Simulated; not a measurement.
# YSb: the cell at several levels of theory, part 3 of 3

The system is YSb in the zincblende structure, a generated structure that needn't be the ground state.

Plane waves. The steps go on from the part before.

**5. Relaxation with LDA**

Start: the result of step 2.

Contents of input.yaml:

```yaml
crystal:
  lattice:
    - [0.0, 3.4765685996, 3.4765685996]
    - [3.4765685996, 0.0, 3.4765685996]
    - [3.4765685996, 3.4765685996, 0.0]
  atoms:
    - { symbol: "Y", position: [0.0, 0.0, 0.0] }
    - { symbol: Sb, position: [0.25, 0.25, 0.25] }
kpoints:
  mp_grid: { grid: [6, 6, 6] }
hamiltonian:
  xc: lda
scf:
  occupations: { method: fermi_dirac, width: 0.02 }
relax:
  f_tol: 0.005
  cell: {}
output:
  write_density: true
  write_potential: true
  elf: true
  volumetric_format: npy
```

On the command line:

```console
$ dft run input.yaml --threads 2 --pin off --max-ram 2211MiB --backend cpu --events-out ev --progress --plain --runs-dir out
```

Log:

```text
Warning: RAYON_NUM_THREADS=2 ignored (pool sized by the plan → 2); use --threads N
Engine: dft, aarch64-unknown-linux-gnu
Pseudopotentials: kind: paw
Pseudopotential: Y, paw, valence charge 11, recommended cutoff 420 eV (normal), Y.paw
Pseudopotential: Sb, paw, valence charge 15, recommended cutoff 420 eV (normal), Sb.paw
Functional definition: SPW92
  exchange = slater_x
  correlation = pw_c
Crystal: 2 atoms, lattice volume = 84.039 Å³
Basis set: ecut = 420 eV, 1639 PW (Γ)
Bands: 17, of which v1, the nominal top of the filled ones, is band 13 counted from 1 (12 counted from 0)
Symmetry: 24 space group operations
Space group: F-43m (ITA 216), of the structure as read, at distance tolerance 4.4e-5 Å
k-points: 16 of 216 (time reversal used)
Non-local potential: Y, projectors of the file, l = 0: 3, l = 1: 2, l = 2: 2, l = 3: 1
Non-local potential: Sb, projectors of the file, l = 0: 2, l = 1: 2, l = 2: 2, l = 3: 2
PAW form: soft (Blöchl's): semilocal exchange-correlation on the pseudo side does not see the compensation charge
PAW frozen core: Y, regenerated for the run's functional, and the local potential with it (the file was generated under x = pbe(κ = 0.804, μ = 0.2195149727645171), c = pbe(β = 0.06672455060314922))
PAW frozen core: Sb, regenerated for the run's functional, and the local potential with it (the file was generated under x = pbe(κ = 0.804, μ = 0.2195149727645171), c = pbe(β = 0.06672455060314922))
PAW one-centre angular grid: Y, 590 points (default); XC on 64 Gauss nodes
PAW one-centre angular grid: Sb, 590 points (default); XC on 64 Gauss nodes
Initial density: superposition of atomic densities (neutral atoms: chi_scale 0, normalization atom), corrected by the library's trained network
Initial wavefunctions: pseudopotential atomic-orbital guess
Functional: x = slater, c = lda
SCF iter   1: F=—  HF=-10082.468784 eV  |F-HF|=—  |Δ(HF+E_count)|=         —  Δρ=5.62e-3  dr2=1.04e-2  ethr=1.77e-3  ⟨swp⟩=5.8  Hψ=1385  notcnv=0
preconditioner: auto → none  [insulator: Δε(μ)=1.399 eV  Ē_g=5.465 eV  σ=0.020 eV  W_gap=1.00  n_scr=14 (ndim 8)  ℏωp=11.5 eV  f_vac=0.055  D(μ)=0.00/eV (n_scr^D=0)  ε∞_Penn≈5.4]
SCF iter   2: F=—  HF=-10082.468072 eV  |F-HF|=—  |Δ(HF+E_count)|=   7.12e-4  Δρ=2.46e-3  dr2=1.99e-3  ethr=4.02e-5  ⟨swp⟩=2.2  Hψ=551  notcnv=0
SCF iter   3: F=—  HF=-10082.468265 eV  |F-HF|=—  |Δ(HF+E_count)|=   1.94e-4  Δρ=6.94e-4  dr2=7.67e-4  ethr=7.63e-6  ⟨swp⟩=2.1  Hψ=543  notcnv=0
SCF iter   4: F=—  HF=-10082.468030 eV  |F-HF|=—  |Δ(HF+E_count)|=   2.36e-4  Δρ=1.44e-4  dr2=1.26e-5  ethr=2.95e-6  ⟨swp⟩=2.2  Hψ=348  notcnv=0
SCF iter   5: F=—  HF=-10082.468030 eV  |F-HF|=—  |Δ(HF+E_count)|=   8.67e-7  Δρ=1.41e-5  dr2=1.81e-7  ethr=4.86e-8  ⟨swp⟩=2.0  Hψ=307  notcnv=0
SCF iter   6: F=-10082.468030 eV  HF=-10082.468030 eV  |F-HF|=4.93e-10  |Δ(HF+E_count)|=   6.58e-9  Δρ=3.43e-6  dr2=4.31e-9  ethr=3.85e-10  ⟨swp⟩=8.8  Hψ=1571  notcnv=0
SCF 1 converged in 6 iterations: F = -10082.468030 eV  dr2 = 4.31e-9
relax step   1: F+E_penalty+E_count = -10082.46803038 eV  Δ(F+E_penalty+E_count) = +0.000e0 eV  max|allowed force component| = 1.365e-16 eV/Å  Δτ_max = 0.0000 Å  P = -2.625 GPa  Ω = 84.039 Å³  (6 SCF iters, dr2 threshold 1.00e-7 eV, accepted)
Crystal: 2 atoms, lattice volume = 75.913 Å³
Basis set: ecut = 420 eV, 1459 PW (Γ)
Initial density: handed on by an earlier stage of this run
Initial wavefunctions: those handed on with the density
iter 1 solved again at ethr=6.90e-5 eV; its pass at ethr=3.10e-3 eV (dr2=1.79e-2 eV) is discarded
SCF iter   1: F=—  HF=-10082.513769 eV  |F-HF|=—  |Δ(HF+E_count)|=         —  Δρ=3.39e-3  dr2=1.83e-2  ethr=6.90e-5  ⟨swp⟩=1.7  Hψ=1840  notcnv=0
preconditioner: auto → none  [insulator: Δε(μ)=1.255 eV  Ē_g=5.681 eV  σ=0.020 eV  W_gap=1.00  n_scr=14 (ndim 8)  ℏωp=12.1 eV  f_vac=0.013  D(μ)=0.00/eV (n_scr^D=0)  ε∞_Penn≈5.5]
SCF iter   2: F=—  HF=-10082.508254 eV  |F-HF|=—  |Δ(HF+E_count)|=   5.51e-3  Δρ=1.43e-3  dr2=2.23e-3  ethr=6.90e-5  ⟨swp⟩=2.9  Hψ=454  notcnv=0
SCF iter   3: F=—  HF=-10082.507785 eV  |F-HF|=—  |Δ(HF+E_count)|=   4.69e-4  Δρ=5.96e-4  dr2=2.75e-4  ethr=8.57e-6  ⟨swp⟩=2.0  Hψ=394  notcnv=0
SCF iter   4: F=—  HF=-10082.507756 eV  |F-HF|=—  |Δ(HF+E_count)|=   2.87e-5  Δρ=2.56e-4  dr2=6.04e-5  ethr=1.06e-6  ⟨swp⟩=2.6  Hψ=430  notcnv=0
SCF iter   5: F=—  HF=-10082.507746 eV  |F-HF|=—  |Δ(HF+E_count)|=   1.06e-5  Δρ=6.22e-5  dr2=3.21e-6  ethr=2.32e-7  ⟨swp⟩=2.0  Hψ=307  notcnv=0
SCF iter   6: F=-10082.507745 eV  HF=-10082.507745 eV  |F-HF|=2.62e-9  |Δ(HF+E_count)|=   1.15e-7  Δρ=7.67e-6  dr2=3.93e-8  ethr=7.69e-10  ⟨swp⟩=7.4  Hψ=1718  notcnv=0
SCF 2 converged in 6 iterations: F = -10082.507745 eV  dr2 = 3.93e-8
relax step   2: F+E_penalty+E_count = -10082.50774541 eV  Δ(F+E_penalty+E_count) = -3.972e-2 eV  max|allowed force component| = 1.070e-16 eV/Å  Δτ_max = 0.0000 Å  P = +1.425 GPa  Ω = 75.913 Å³  energy of the carried Pulay correction = +6.291e-4 eV  (6 SCF iters, dr2 threshold 2.00e-7 eV, accepted)
Crystal: 2 atoms, lattice volume = 78.587 Å³
Basis set: ecut = 420 eV, 1471 PW (Γ)
iter 1 solved again at ethr=9.00e-6 eV; its pass at ethr=3.10e-3 eV (dr2=2.34e-3 eV) is discarded
SCF iter   1: F=—  HF=-10082.518664 eV  |F-HF|=—  |Δ(HF+E_count)|=         —  Δρ=1.19e-3  dr2=2.41e-3  ethr=9.00e-6  ⟨swp⟩=2.0  Hψ=1824  notcnv=0
preconditioner: auto → none  [insulator: Δε(μ)=1.322 eV  Ē_g=5.657 eV  σ=0.020 eV  W_gap=1.00  n_scr=14 (ndim 8)  ℏωp=11.8 eV  f_vac=0.042  D(μ)=0.00/eV (n_scr^D=0)  ε∞_Penn≈5.4]
SCF iter   2: F=—  HF=-10082.517962 eV  |F-HF|=—  |Δ(HF+E_count)|=   7.02e-4  Δρ=5.12e-4  dr2=3.15e-4  ethr=9.00e-6  ⟨swp⟩=2.1  Hψ=427  notcnv=0
SCF iter   3: F=—  HF=-10082.517899 eV  |F-HF|=—  |Δ(HF+E_count)|=   6.35e-5  Δρ=2.16e-4  dr2=3.96e-5  ethr=1.21e-6  ⟨swp⟩=2.1  Hψ=352  notcnv=0
SCF iter   4: F=—  HF=-10082.517892 eV  |F-HF|=—  |Δ(HF+E_count)|=   6.62e-6  Δρ=9.17e-5  dr2=8.52e-6  ethr=1.52e-7  ⟨swp⟩=2.4  Hψ=429  notcnv=0
SCF iter   5: F=—  HF=-10082.517891 eV  |F-HF|=—  |Δ(HF+E_count)|=   1.12e-6  Δρ=2.20e-5  dr2=4.32e-7  ethr=3.28e-8  ⟨swp⟩=2.0  Hψ=307  notcnv=0
SCF iter   6: F=-10082.517891 eV  HF=-10082.517891 eV  |F-HF|=5.82e-10  |Δ(HF+E_count)|=   5.61e-9  Δρ=2.80e-6  dr2=5.19e-9  ethr=7.69e-10  ⟨swp⟩=8.6  Hψ=1561  notcnv=0
SCF 3 converged in 6 iterations: F = -10082.517891 eV  dr2 = 5.19e-9
relax step   3: F+E_penalty+E_count = -10082.51789080 eV  Δ(F+E_penalty+E_count) = -1.015e-2 eV  max|allowed force component| = 8.905e-17 eV/Å  Δτ_max = 0.0000 Å  P = -0.140 GPa  Ω = 78.587 Å³  energy of the carried Pulay correction = +4.151e-4 eV  (6 SCF iters, dr2 threshold 2.00e-7 eV, accepted)
Crystal: 2 atoms, lattice volume = 78.340 Å³
iter 1 solved again at ethr=6.88e-8 eV; its pass at ethr=3.10e-3 eV (dr2=1.79e-5 eV) is discarded
SCF iter   1: F=—  HF=-10082.518029 eV  |F-HF|=—  |Δ(HF+E_count)|=         —  Δρ=1.06e-4  dr2=1.90e-5  ethr=6.88e-8  ⟨swp⟩=2.0  Hψ=1719  notcnv=0
preconditioner: auto → none  [insulator: Δε(μ)=1.310 eV  Ē_g=5.643 eV  σ=0.020 eV  W_gap=1.00  n_scr=14 (ndim 8)  ℏωp=11.9 eV  f_vac=0.035  D(μ)=0.00/eV (n_scr^D=0)  ε∞_Penn≈5.4]
SCF iter   2: F=—  HF=-10082.518024 eV  |F-HF|=—  |Δ(HF+E_count)|=   5.57e-6  Δρ=4.56e-5  dr2=2.60e-6  ethr=6.88e-8  ⟨swp⟩=2.1  Hψ=383  notcnv=0
SCF iter   3: F=—  HF=-10082.518023 eV  |F-HF|=—  |Δ(HF+E_count)|=   5.86e-7  Δρ=1.90e-5  dr2=3.07e-7  ethr=1.00e-8  ⟨swp⟩=2.2  Hψ=372  notcnv=0
SCF iter   4: F=—  HF=-10082.518023 eV  |F-HF|=—  |Δ(HF+E_count)|=   3.83e-8  Δρ=7.58e-6  dr2=5.45e-8  ethr=1.88e-10  ⟨swp⟩=8.7  Hψ=1540  notcnv=0
SCF iter   5: F=-10082.518023 eV  HF=-10082.518023 eV  |F-HF|=9.28e-11  |Δ(HF+E_count)|=   6.88e-9  Δρ=1.75e-6  dr2=2.37e-9  ethr=1.88e-10  ⟨swp⟩=7.1  Hψ=1346  notcnv=0
SCF 4 converged in 5 iterations: F = -10082.518023 eV  dr2 = 2.37e-9
relax step   4: F+E_penalty+E_count = -10082.51802313 eV  Δ(F+E_penalty+E_count) = -1.323e-4 eV  max|allowed force component| = 8.674e-17 eV/Å  Δτ_max = 0.0000 Å  P = -0.006 GPa  Ω = 78.340 Å³  energy of the carried Pulay correction = +4.346e-4 eV  (5 SCF iters, dr2 threshold 4.90e-8 eV, accepted)
Initial wavefunctions: pseudopotential atomic-orbital guess (no wavefunctions were taken with the density)
iter 1 solved again at ethr=5.51e-7 eV; its pass at ethr=3.10e-3 eV (dr2=1.43e-4 eV) is discarded
SCF iter   1: F=—  HF=-10082.517550 eV  |F-HF|=—  |Δ(HF+E_count)|=         —  Δρ=4.59e-5  dr2=2.09e-7  ethr=5.51e-7  ⟨swp⟩=3.1  Hψ=2079  notcnv=0
eigensolver tolerance schedule: the retry pair's looser diagonalisation over-reported the residual by 683.28 of it (diagonalisation noise at 0.14 of the residual, at the tolerance the schedule requests for it); recorded, not acted on — ethr = c·dr2/N_el stays at c = 1.0e-1
preconditioner: auto → none  [insulator: Δε(μ)=1.310 eV  Ē_g=5.644 eV  σ=0.020 eV  W_gap=1.00  n_scr=14 (ndim 8)  ℏωp=11.9 eV  f_vac=0.035  D(μ)=0.00/eV (n_scr^D=0)  ε∞_Penn≈5.4]
SCF iter   2: F=—  HF=-10082.517549 eV  |F-HF|=—  |Δ(HF+E_count)|=   9.80e-7  Δρ=2.22e-5  dr2=4.53e-8  ethr=8.06e-10  ⟨swp⟩=2.1  Hψ=481  notcnv=0
SCF iter   3: F=—  HF=-10082.517549 eV  |F-HF|=—  |Δ(HF+E_count)|=   3.18e-8  Δρ=1.65e-6  dr2=3.46e-9  ethr=1.74e-10  ⟨swp⟩=2.2  Hψ=368  notcnv=0
SCF iter   4: F=—  HF=-10082.517549 eV  |F-HF|=—  |Δ(HF+E_count)|=  9.46e-10  Δρ=6.11e-7  dr2=1.50e-10  ethr=1.33e-11  ⟨swp⟩=2.4  Hψ=407  notcnv=0
SCF iter   5: F=-10082.517549 eV  HF=-10082.517549 eV  |F-HF|=7.28e-12  |Δ(HF+E_count)|=  1.46e-11  Δρ=1.09e-7  dr2=5.58e-12  ethr=1.00e-12  ⟨swp⟩=6.1  Hψ=1224  notcnv=0
SCF 5 converged in 5 iterations: F = -10082.517549 eV  dr2 = 5.58e-12
relax step   5: F+E_penalty+E_count = -10082.51754885 eV  Δ(F+E_penalty+E_count) = +4.743e-4 eV  max|allowed force component| = 9.425e-17 eV/Å  Δτ_max = 0.0000 Å  P = -0.006 GPa  Ω = 78.340 Å³  stress off target by 5.61e-3 GPa  SCF on the basis re-selected at this cell (its energy is not comparable with the rows above)  (5 SCF iters)
basis re-selected at this cell: Δ(F+E_penalty+E_count) = +4.743e-4 eV, ΔP = +0.001 GPa vs the last step (what re-selecting the basis moved, of the pressure what is left beyond the Pulay correction that the steps carried, after the strain that the cell walked since its last selection, with what the two solves' SCF thresholds leave and, on support functions, any second-order correction that the steps lacked; it is no measure of the basis error at this ecutwfc). This SCF's stress stands 5.61e-3 GPa from its target on what of the cell is left free (relax.cell.stress_tol is 5.00e-2 GPa) and its largest allowed force component is 9.43e-17 eV/Å (relax.f_tol is 5.00e-3 eV/Å): within both
SCF converged after 5 iterations
Free energy (F): -10082.517549 eV
Harris-Foulkes:  -10082.517549 eV  (|F-HF|=7.28e-12)
Internal energy: -10082.517549 eV  (E = F + TS)
E sigma→0 (E₀):  -10082.517549 eV
Fermi energy:    6.172169 eV
--- Per-component energies (eV) ---
  E_band       = -360.674390
  E_kinetic    = 514.864094
  E_local      = -2744.896060  (includes V_loc(G=0)·N_el)
  E_nonlocal   = 421.505994
  E_hartree    = 1149.314181
  E_xc         = -309.499011
  E_vxc        = -295.807393  (∫ρ·V_xc dr)
  E_paw        = -7152.629525  (= ΣΔE_a)
  E_vpaw       = -554.969253  (= ΣTr[D̂ρ^β])
  E_aug_tail   = -0.000001  (compensation charges beyond the density's cutoff)
  E_ewald      = -1962.065629
  E_core_change = 0.888409  (= ΣΔE_core)
  E_smearing   = -0.000000  (= −TS)
  E_closure    = -0.000000  (closes the sum)
  Σ components = -10082.517549   (vs F -10082.517549, Δ=0.00e0)
--- Forces (eV/Å), atoms counted from 1 ---
  atom   1  Y      0.00000000    -0.00000000    -0.00000000
  atom   2  Sb     0.00000000     0.00000000     0.00000000
  max |Σ_I F_I| component: 1.54e-16 eV/Å
--- Stress (GPa, compression-positive) ---
       -0.005615      -0.000000      -0.000000
       -0.000000      -0.005615       0.000000
       -0.000000      -0.000000      -0.005615
  P = ⅓ Tr σ = -0.0056 GPa (-0.056 kbar)
--- Band table (eV; the first three rows and the last of 16) ---
  k-point 0: bands = ["-36.5746", "-21.2014", "-21.2014", "-21.2014", "-21.1687", "-21.1687", "-16.5840", "-16.5840", "-16.5840", "-2.6688", "4.8865", "4.8865", "4.8865", "8.2450", "8.2450", "8.3351", "11.8894"]
  k-point 1: bands = ["-36.5743", "-21.2006", "-21.2006", "-21.1983", "-21.1688", "-21.1688", "-16.5994", "-16.5866", "-16.5866", "-2.5263", "4.4456", "4.9637", "4.9637", "8.1460", "8.1460", "9.1425", "10.7837"]
  k-point 2: bands = ["-36.5737", "-21.1990", "-21.1990", "-21.1918", "-21.1687", "-21.1687", "-16.6300", "-16.5917", "-16.5917", "-2.2224", "3.8802", "5.0910", "5.0910", "8.2243", "8.2243", "8.9991", "10.1970"]
  k-point 15: bands = ["-36.5731", "-21.1958", "-21.1952", "-21.1873", "-21.1697", "-21.1682", "-16.6419", "-16.6110", "-16.6077", "-1.8511", "3.8525", "4.8024", "5.4419", "6.8990", "8.2097", "8.7159", "9.2420"]
--- Relaxed structure (4 steps of the walk, 4 accepted, 1 SCFs on fresh bases) ---
  F+E_penalty+E_count = -10082.51754885 eV   max|allowed force component| = 9.425e-17 eV/Å   (the final SCF, on the basis selected at the relaxed cell)
  cell:  # Å, volume = 78.3402 Å³
    - [8.967854777896239e-33, 3.3961351635588417, 3.3961351635588417]
    - [3.3961351635588417, 8.764039896580415e-33, 3.3961351635588417]
    - [3.3961351635588417, 3.3961351635588417, 1.0496466387764915e-32]
  atoms:
    - { symbol: Y, position: [-1.588059897493551e-33, 1.6988547740628685e-33, 2.548282161094303e-33] }
    - { symbol: Sb, position: [0.25, 0.25, 0.25] }
```

Wall time 6.2 s (2 threads of Arm Neoverse V1, shared host); peak memory 0.35 GiB.

Ionic steps:

```
step  energy change (meV/atom)  largest force (eV/Å)  pressure (GPa)  volume (Å³/atom)
   1                       0.0                0.0000           -2.62            42.020
   2                     -19.9                0.0000            1.43            37.957
   3                     -24.9                0.0000           -0.14            39.294
   4                     -25.0                0.0000           -0.01            39.170
   5                     -24.8                0.0000           -0.01            39.170
```

Step 5 solves the same cell on a plane-wave basis chosen anew, so the energy can jump there without a move.

The table lists every geometry solved, with passes on a fresh basis, whose energies don't compare exactly with the rows above.

```
                       before   after   change
                a (Å)   6.953   6.792  -2.31 %
     volume (Å³/atom)  42.020  39.170  -6.78 %
shortest distance (Å)   3.011   2.941  -2.31 %
          space group   F-43m   F-43m     same
```

**6. Relaxation with HSE06**

Start: the result of step 3.

Contents of input.yaml:

```yaml
crystal:
  lattice:
    - [0.0, 3.4682596666, 3.4682596666]
    - [3.4682596666, 0.0, 3.4682596666]
    - [3.4682596666, 3.4682596666, 0.0]
  atoms:
    - { symbol: "Y", position: [0.0, 0.0, 0.0] }
    - { symbol: Sb, position: [0.25, 0.25, 0.25] }
kpoints:
  mp_grid: { grid: [4, 4, 4] }
hamiltonian:
  xc: hse06
scf:
  occupations: { method: fermi_dirac, width: 0.02 }
relax:
  f_tol: 0.005
  cell: {}
output:
  write_density: true
  write_potential: true
  elf: true
  volumetric_format: npy
```

On the command line:

```console
$ dft run input.yaml --threads 2 --pin off --max-ram 2211MiB --backend cpu --events-out ev --progress --plain --runs-dir out
```

Log (excerpt; [...] marks lines left out):

```text
Warning: RAYON_NUM_THREADS=2 ignored (pool sized by the plan → 2); use --threads N
[...]
[... 3 set-up lines as earlier in the session ...]
Functional definition: HSE06
[...]
Crystal: 2 atoms, lattice volume = 83.438 Å³
[...]
--- Relaxed structure (1 steps of the walk, 1 accepted, 1 SCFs on fresh bases) ---
  F+E_penalty+E_count = -10341.45376339 eV   max|allowed force component| = 1.642e-16 eV/Å   (the final SCF, on the basis selected at the relaxed cell)
  cell:  # Å, volume = 83.4382 Å³
    - [0.0, 3.4682596666, 3.4682596666]
    - [3.4682596666, 0.0, 3.4682596666]
    - [3.4682596666, 3.4682596666, 0.0]
  atoms:
    - { symbol: Y, position: [0.0, 0.0, 0.0] }
    - { symbol: Sb, position: [0.25, 0.25, 0.25] }
```

It took 29 s on 2 threads of Arm Neoverse V1, shared host; peak memory 1.1 GiB.

The steps:

```
step  energy change (meV/atom)  largest force (eV/Å)  pressure (GPa)  volume (Å³/atom)
   1                       0.0                0.0000           -0.01            41.719
   2                       0.0                0.0000           -0.01            41.719
```

The table lists every geometry solved, with passes on a fresh basis, whose energies don't compare exactly with the rows above.

```
                       before   after   change
                a (Å)   6.937   6.937  -0.00 %
     volume (Å³/atom)  41.719  41.719  -0.00 %
shortest distance (Å)   3.004   3.004  -0.00 %
          space group   F-43m   F-43m     same
```

**7. All levels compared**

This closing draws on all 3 parts.

```
 level  a (Å)  volume (Å³/atom)  space group  SCF geometries
   PBE  6.953            42.020        F-43m               5
r2SCAN  6.937            41.719        F-43m               4
PBEsol  6.862            40.381        F-43m               4
   LDA  6.792            39.170        F-43m               5
 HSE06  6.937            41.719        F-43m               2
```

What this shows: From the start to the first minimum the volume moved by -17.9 %. LDA gives the smallest cell and PBE the largest; they differ by 7.3 % in volume, a mean of 2.4 % in length. The meshes differ: PBE 6×6×6, r2SCAN 6×6×6, PBEsol 6×6×6, LDA 6×6×6, HSE06 4×4×4.
